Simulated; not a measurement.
Predict the output of the script below (the Python package of the program (0.2.0)).

`c3h6se.xyz`
```text
10

C    -0.44500    0.34540   -0.34100
C    -0.29480   -1.11630   -0.26520
Se    1.22620   -1.03830    0.89350
C     0.74620    0.78830    0.53880
H    -0.35650    0.75720   -1.40850
H    -1.46850    0.71750    0.08000
H    -0.00780   -1.55820   -1.24440
H    -1.10840   -1.60620    0.22050
H     0.34050    1.30610    1.51170
H     1.45110    1.35330    0.01760
```

`scan.py`
```python
import dft as az
import numpy as np


def main() -> None:
    geometry = az.Crystal.molecule_from_extxyz('c3h6se.xyz')

    symbols = [site.symbol for site in geometry.cartesian_sites]
    start = np.array([site.position_ang for site in geometry.cartesian_sites])
    axis = (start[7] - start[1]) / np.linalg.norm(start[7] - start[1])
    moving = [7]
    lengths, energies = [0.939, 0.981, 1.024, 1.067, 1.109, 1.152, 1.195, 1.259], []
    for length in lengths:
        xyz = start.copy()
        xyz[moving] += (length - np.linalg.norm(start[7] - start[1])) * axis
        point = az.Crystal.molecule()
        for symbol, place in zip(symbols, xyz):
            point = point.atom(symbol, place.tolist())
        job = point.calculation().basis(gaussian='def2-SVP').functional('PBE', dispersion='d4')
        data = job.run().report
        energies.append(data['free_energy_ev'])
        print(f'r = {length:6.3f} A  E = {energies[-1]:.5f} eV  <S^2> = {abs(data["mean_field"]["state"]["spin_squared"]):.3f}')

    fit = np.polynomial.Polynomial.fit(lengths, np.array(energies) - min(energies), 4).convert()
    roots = [r.real for r in fit.deriv().roots() if abs(r.imag) < 1e-9 and fit.deriv(2)(r.real) > 0]
    r_e = min(roots, key=lambda r: abs(r - lengths[int(np.argmin(energies))]))
    print(f'minimum of the fit at {r_e:.4f} A, force constant {fit.deriv(2)(r_e):.2f} eV/A^2')


if __name__ == '__main__':
    main()
```

Running `python scan.py` prints:
```text
r =  0.939 A  E = -68532.38215 eV  <S^2> = 0.000
r =  0.981 A  E = -68532.68809 eV  <S^2> = 0.000
r =  1.024 A  E = -68532.88277 eV  <S^2> = 0.000
r =  1.067 A  E = -68532.98293 eV  <S^2> = 0.000
r =  1.109 A  E = -68533.00926 eV  <S^2> = 0.000
r =  1.152 A  E = -68532.97929 eV  <S^2> = 0.000
r =  1.195 A  E = -68532.90493 eV  <S^2> = 0.000
r =  1.259 A  E = -68532.73460 eV  <S^2> = 0.000
minimum of the fit at 1.1061 A, force constant 31.49 eV/A^2
```

Reading the output:
- Total energies depend on the basis set; only differences at equal settings carry meaning.
- The rest of the molecule is held rigid at a force-field or estimated start geometry, and the basis set is modest; single-reference methods fail as a bond breaks.
- The orbitals are restricted, so S² is zero by construction.
- Run time: 21 s on 1 thread of Arm Neoverse V2, on a shared host, peak memory 0.2 GiB.
